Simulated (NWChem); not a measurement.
# A workflow on the pair C2H3Al···SiHF

Wanted: the energy (singlet C2H4AlFSi, B3LYP-D3(0)/def2-SVPD), then a single-point energy (singlet C2H3Al, B3LYP-D3(0)/def2-SVPD), then the energy (singlet SiHF, B3LYP-D3(0)/def2-SVPD), then the energy (singlet C2H3Al, B3LYP-D3(0)/def2-SVPD), then a single-point energy (singlet SiHF, B3LYP-D3(0)/def2-SVPD) of C2H4AlFSi and its partners. 

The calculation is run with NWChem 7.3.0.

### Step 1. Starting point

C2H4AlFSi: 9 atoms, total charge 0, spin state singlet. The two molecules were placed rigidly side by side, at 0.9 times their contact distance; the pair isn't optimised.

Bond lengths: C1–C2 1.211 Å, C2–Al3 1.906 Å, F7–Si8 1.612 Å, C1–H4 1.067 Å, Al3–H5 1.580 Å, Al3–H6 1.580 Å, Si8–H9 1.541 Å. Angles: C1–C2–Al3 179.9°, C2–C1–H4 180.0°, C2–Al3–H5 118.8°, C2–Al3–H6 118.8°, F7–Si8–H9 96.3°, H5–Al3–H6 122.4°.

### Step 2. The energy at B3LYP-D3(0)/def2-SVPD (run 1)

The input, c2h4alfsi.nw:

```
start c2h4alfsi
title "C2H4AlFSi"
memory stack 880 mb heap 220 mb global 1100 mb
charge 0
geometry units angstroms noautosym nocenter noautoz
  C       -0.799830      -1.626930      -0.290400
  C       -0.273130      -0.553530      -0.098500
  Al       0.557770       1.134870       0.202700
  H       -1.264030      -2.572430      -0.459700
  H        1.349670       1.815370      -0.982800
  H        0.429570       1.802670       1.628700
  F        1.797630      -0.564530      -4.678210
  Si       1.013790      -0.399760      -3.279090
  H        1.810660      -1.471610      -2.511350
end
basis spherical bse
  * library def2-SVPD
end
dft
  xc b3lyp
  disp vdw 3
  grid fine
  convergence energy 1e-08
  iterations 100
  mulliken
  noprint "final vectors analysis"
end
task dft
```

Started as:

```console
$ nwchem c2h4alfsi.nw > c2h4alfsi.out
```

Standard output:

```text
[...]
          Wavefunction type:  closed shell.
          No. of atoms     :     9
          No. of electrons :    52
[...]
          Charge           :     0
          Spin multiplicity:     1
[...]
          AO basis - number of functions:   143
[...]
              XC Information
              --------------
                         B3LYP Method XC Potential
                     Hartree-Fock (Exact) Exchange  0.200
                        Slater Exchange Functional  0.800 local
                    Becke 1988 Exchange Functional  0.720 non-local
              Lee-Yang-Parr Correlation Functional  0.810
                  VWN I RPA Correlation Functional  0.190 local
[...]
 d= 0,ls=0.0,diis     1   -709.9725941996 -9.13D+02  1.55D-02  6.45D-01     4.4
[...]
 d= 0,ls=0.0,diis    11   -710.0542800570 -3.68D-09  2.11D-07  1.21D-09    40.9
         Total DFT energy =     -710.054280057004
      One electron energy =    -1384.659180018990
           Coulomb energy =      534.319010261816
    Exchange-Corr. energy =      -62.257582778114
 Nuclear repulsion energy =      202.548162618761
    Dispersion correction =       -0.004690140478
[...]
      Total Density - Mulliken Population Analysis
     ---------------------------------------------
    Atom       Charge   Shell Charges
 -----------   ------   -------------------------------------------------------
    1 C    6     6.86   1.98  0.96  1.57  0.11  2.02  0.18  0.02  0.02
    2 C    6     4.93   1.99  0.98 -0.03 -0.45  2.00  0.53  0.02 -0.10
    3 Al  13    12.79   2.00  1.98  1.17  0.03  0.04  5.92  0.86  0.56  0.14  0.09
    4 H    1     1.22   0.75  0.42  0.03  0.02
    5 H    1     1.10   0.73  0.38  0.01 -0.02
    6 H    1     1.06   0.73  0.35  0.01 -0.03
    7 F    9     9.65   1.99  1.14  0.78  0.20  3.35  1.98  0.19  0.00  0.01
    8 Si  14    13.38   2.00  1.98  1.35  0.23  0.07  5.92  0.90  0.71  0.18  0.03
    9 H    1     1.01   0.76  0.22  0.01  0.02
[...]
```

Wall time 42 s (1 thread of AMD EPYC 7R43 (Zen 3), shared host); peak memory 0.12 GiB.

### Step 3. C2H3Al: a single-point energy at B3LYP-D3(0)/def2-SVPD (run 2)

The input, a.nw:

```
echo
start a
title "C2H3Al"
memory total 2200 mb
charge 0

geometry units angstrom noautosym nocenter noautoz
   C    -0.799830   -1.626930   -0.290400
   C    -0.273130   -0.553530   -0.098500
   Al    0.557770    1.134870    0.202700
   H    -1.264030   -2.572430   -0.459700
   H     1.349670    1.815370   -0.982800
   H     0.429570    1.802670    1.628700
end

basis spherical bse
   * library def2-SVPD
end

dft
   xc b3lyp
   disp vdw 3
   grid fine
   convergence energy 1e-08
   iterations 100
   mulliken
   print low
end

task dft energy
```

Started as:

```console
$ nwchem a.nw > a.out
```

Standard output:

```text
[...]
 d= 0,ls=0.0,diis     1   -320.2292226451 -3.90D+02  1.90D-02  2.53D-01     1.3
[...]
 d= 0,ls=0.0,diis    10   -320.2637038228 -5.98D-10  1.34D-07  1.48D-11    10.1
         Total DFT energy =     -320.263703822780
      One electron energy =     -578.336911392220
           Coulomb energy =      219.196481907200
    Exchange-Corr. energy =      -30.532416197655
 Nuclear repulsion energy =       69.410467210449
    Dispersion correction =       -0.001325350554
[...]
      Total Density - Mulliken Population Analysis
     ---------------------------------------------
    Atom       Charge   Shell Charges
 -----------   ------   -------------------------------------------------------
    1 C    6     6.79   1.98  0.95  1.54  0.11  2.02  0.15  0.02  0.02
    2 C    6     5.02   1.99  0.98 -0.05 -0.38  2.00  0.57  0.02 -0.10
    3 Al  13    12.84   2.00  1.98  1.16  0.05  0.05  5.92  0.87  0.59  0.14  0.09
    4 H    1     1.21   0.75  0.41  0.03  0.02
    5 H    1     1.07   0.73  0.36  0.01 -0.03
    6 H    1     1.07   0.73  0.36  0.01 -0.03
[...]
```

Wall time 11 s (1 thread of AMD EPYC 7R43 (Zen 3), shared host); peak memory 0.12 GiB.

### Step 4. SiHF: the energy at B3LYP-D3(0)/def2-SVPD (run 3)

The input, geom.nw:

```
start geom
title "FHSi B3LYP"
memory stack 880 mb heap 220 mb global 1100 mb

geometry noautosym nocenter noautoz
   F      1.797630    -0.564530    -4.678210
   Si     1.013790    -0.399760    -3.279090
   H      1.810660    -1.471610    -2.511350
end

basis "ao basis" spherical bse
   * library def2-SVPD
end

dft
   xc b3lyp
   disp vdw 3
   grid fine
   convergence energy 1e-08
   iterations 100
   mulliken
   noprint "final vectors analysis"
end

task dft
```

Started as:

```console
$ nwchem geom.nw > geom.out
```

Standard output:

```text
[...]
          Wavefunction type:  closed shell.
          No. of atoms     :     3
          No. of electrons :    24
[...]
          Charge           :     0
          Spin multiplicity:     1
[...]
          AO basis - number of functions:    55
[...]
              XC Information
              --------------
                         B3LYP Method XC Potential
                     Hartree-Fock (Exact) Exchange  0.200
                        Slater Exchange Functional  0.800 local
                    Becke 1988 Exchange Functional  0.720 non-local
              Lee-Yang-Parr Correlation Functional  0.810
                  VWN I RPA Correlation Functional  0.190 local
[...]
 d= 0,ls=0.0,diis     1   -389.7385965449 -4.38D+02  2.23D-02  3.96D-01     0.5
[...]
 d= 0,ls=0.0,diis     8   -389.7873588128 -2.80D-10  2.00D-07  8.78D-11     2.4
         Total DFT energy =     -389.787358812791
      One electron energy =     -636.432494754464
           Coulomb energy =      230.170776993164
    Exchange-Corr. energy =      -31.719756578401
 Nuclear repulsion energy =       48.194543810484
    Dispersion correction =       -0.000428283574
[...]
      Total Density - Mulliken Population Analysis
     ---------------------------------------------
    Atom       Charge   Shell Charges
 -----------   ------   -------------------------------------------------------
    1 F    9     9.55   1.99  1.14  0.78  0.13  3.35  1.98  0.17  0.00  0.02
    2 Si  14    13.44   2.00  1.98  1.33  0.27  0.11  5.92  0.91  0.72  0.17  0.03
    3 H    1     1.01   0.76  0.22  0.01  0.02
[...]
```

It took 3.3 s on 1 thread of AMD EPYC 7R43 (Zen 3), shared host; peak memory 0.11 GiB.

### Step 5. C2H3Al among ghost functions: the energy at B3LYP-D3(0)/def2-SVPD (with ghost functions) (run 4)

The input, run.nw:

```
start run
memory 2200 mb
geometry units angstroms noautosym nocenter noautoz
 C       -0.799830      -1.626930      -0.290400
 C       -0.273130      -0.553530      -0.098500
 Al       0.557770       1.134870       0.202700
 H       -1.264030      -2.572430      -0.459700
 H        1.349670       1.815370      -0.982800
 H        0.429570       1.802670       1.628700
 bqF      1.797630    -0.564530    -4.678210
 bqSi     1.013790    -0.399760    -3.279090
 bqH      1.810660    -1.471610    -2.511350
end
basis spherical bse
 C library def2-SVPD
 Al library def2-SVPD
 H library def2-SVPD
 bqF library F def2-SVPD
 bqSi library Si def2-SVPD
 bqH library H def2-SVPD
end
dft
 xc b3lyp
 disp vdw 3
 grid fine
 convergence energy 1e-08
 iterations 100
 mulliken
 noprint "final vectors analysis"
end
task dft
```

Started as:

```console
$ nwchem run.nw > run.out
```

Standard output:

```text
[...]
          Wavefunction type:  closed shell.
          No. of atoms     :     9
          No. of electrons :    28
[...]
          Charge           :     0
          Spin multiplicity:     1
[...]
          AO basis - number of functions:   143
[...]
              XC Information
              --------------
                         B3LYP Method XC Potential
                     Hartree-Fock (Exact) Exchange  0.200
                        Slater Exchange Functional  0.800 local
                    Becke 1988 Exchange Functional  0.720 non-local
              Lee-Yang-Parr Correlation Functional  0.810
                  VWN I RPA Correlation Functional  0.190 local
[...]
 d= 0,ls=0.0,diis     1   -320.2294670734 -3.90D+02  1.22D-02  2.54D-01     4.2
[...]
 d= 0,ls=0.0,diis    10   -320.2640688821 -6.08D-10  8.58D-08  1.51D-11    36.8
         Total DFT energy =     -320.264068882110
      One electron energy =     -578.327328729654
           Coulomb energy =      219.185109067416
    Exchange-Corr. energy =      -30.530991079768
 Nuclear repulsion energy =       69.410467210449
    Dispersion correction =       -0.001325350554
[...]
      Total Density - Mulliken Population Analysis
     ---------------------------------------------
    Atom       Charge   Shell Charges
 -----------   ------   -------------------------------------------------------
    1 C    6     6.86   1.98  0.96  1.57  0.12  2.02  0.18  0.02  0.02
    2 C    6     4.92   1.99  0.98 -0.03 -0.46  2.00  0.53  0.02 -0.11
    3 Al  13    12.84   2.00  1.98  1.17  0.05  0.04  5.92  0.86  0.59  0.14  0.08
    4 H    1     1.23   0.75  0.42  0.03  0.02
    5 H    1     1.07   0.73  0.36  0.01 -0.02
    6 H    1     1.06   0.73  0.35  0.01 -0.03
    7 X    0    -0.00   0.00 -0.00  0.00 -0.00 -0.00  0.00  0.00 -0.00  0.00
    8 X    0     0.02   0.00  0.00  0.00  0.00  0.01 -0.00  0.00  0.00 -0.00  0.00
    9 X    0     0.00   0.00 -0.00  0.00  0.00
[...]
```

Wall time 38 s (1 thread of AMD EPYC 7R43 (Zen 3), shared host); peak memory 0.12 GiB.

### Step 6. SiHF among ghost functions: a single-point energy at B3LYP-D3(0)/def2-SVPD (with ghost functions) (run 5)

The input, nw.nw:

```
start nw
title "FHSi"
memory stack 880 mb heap 220 mb global 1100 mb
geometry units angstroms noautosym nocenter noautoz
F      1.797630    -0.564530    -4.678210
Si     1.013790    -0.399760    -3.279090
H      1.810660    -1.471610    -2.511350
bqC     -0.799830    -1.626930    -0.290400
bqC     -0.273130    -0.553530    -0.098500
bqAl     0.557770     1.134870     0.202700
bqH     -1.264030    -2.572430    -0.459700
bqH      1.349670     1.815370    -0.982800
bqH      0.429570     1.802670     1.628700
end
basis "ao basis" spherical bse
F library def2-SVPD
Si library def2-SVPD
H library def2-SVPD
bqC library C def2-SVPD
bqAl library Al def2-SVPD
bqH library H def2-SVPD
end
dft
xc b3lyp
disp vdw 3
grid fine
convergence energy 1e-08
iterations 100
mulliken
print low
end
task dft energy
```

Started as:

```console
$ nwchem nw.nw > nw.out
```

Standard output:

```text
[...]
 d= 0,ls=0.0,diis     1   -389.7393053598 -4.38D+02  9.52D-03  3.99D-01     3.9
[...]
 d= 0,ls=0.0,diis     8   -389.7882027994 -3.79D-10  1.84D-07  1.06D-10    28.0
         Total DFT energy =     -389.788202799376
      One electron energy =     -636.420844046138
           Coulomb energy =      230.155916546783
    Exchange-Corr. energy =      -31.717390826932
 Nuclear repulsion energy =       48.194543810484
    Dispersion correction =       -0.000428283574
[...]
      Total Density - Mulliken Population Analysis
     ---------------------------------------------
    Atom       Charge   Shell Charges
 -----------   ------   -------------------------------------------------------
    1 F    9     9.65   1.99  1.14  0.78  0.20  3.35  1.98  0.19  0.00  0.01
    2 Si  14    13.34   2.00  1.98  1.35  0.24  0.07  5.92  0.91  0.70  0.18  0.00
    3 H    1     1.00   0.76  0.22  0.01  0.02
    4 X    0    -0.00  -0.00  0.00  0.00 -0.00  0.00 -0.00 -0.00  0.00
    5 X    0     0.00  -0.00  0.00 -0.00  0.01  0.00 -0.00 -0.00  0.00
    6 X    0     0.01  -0.00 -0.00  0.00 -0.00 -0.00  0.00  0.00  0.00 -0.00  0.01
    7 X    0     0.00  -0.00 -0.00  0.00  0.00
    8 X    0    -0.00  -0.00 -0.00 -0.00  0.00
    9 X    0    -0.00   0.00  0.00 -0.00 -0.00
[...]
```

It took 29 s on 1 thread of AMD EPYC 7R43 (Zen 3), shared host; peak memory 0.13 GiB.

### Step 7. Outcome

| quantity | value |
| --- | --- |
| run 1, B3LYP-D3(0)/def2-SVPD: total energy | -710.05428 Eh |
| run 1, B3LYP-D3(0)/def2-SVPD: dipole moment | 1.71 D |
| run 1, B3LYP-D3(0)/def2-SVPD: dispersion energy | -12.31 kJ/mol |
| C2H3Al: total energy | -320.26370 Eh |
| C2H3Al: dispersion energy | -3.48 kJ/mol |
| SiHF: total energy | -389.78736 Eh |
| SiHF: dipole moment | 1.05 D |
| SiHF: dispersion energy | -1.12 kJ/mol |
| C2H3Al among ghost functions: total energy | -320.26407 Eh |
| C2H3Al among ghost functions: dipole moment | 0.57 D |
| C2H3Al among ghost functions: dispersion energy | -3.48 kJ/mol |
| SiHF among ghost functions: total energy | -389.78820 Eh |
| SiHF among ghost functions: dispersion energy | -1.12 kJ/mol |
| interaction energy of the rigid parts C2H3Al and SiHF (parts in their own basis; closest atoms 3.21 Å apart) | -0.088 eV |
| interaction energy of the rigid parts C2H3Al and SiHF (parts in the whole basis, counterpoise; closest atoms 3.21 Å apart) | -0.055 eV |

In words: The interaction energy of the rigid parts C2H3Al and SiHF (parts in their own basis; closest atoms 3.21 Å apart) is −0.09 eV (−2.0 kcal/mol): the parts attract. Without counterpoise this holds the superposition error of the basis. The interaction energy of the rigid parts C2H3Al and SiHF (parts in the whole basis, counterpoise; closest atoms 3.21 Å apart) is −0.05 eV (−1.3 kcal/mol): the parts attract. The basis-set superposition error is 3.2 kJ/mol. Mulliken charges (C2H3Al) run from -0.79 on C1 to +0.98 on C2; in a basis this large or diffuse they mean little. Mulliken charges (SiHF) run from -0.55 on F1 to +0.56 on Si2; in a basis this large or diffuse they mean little.
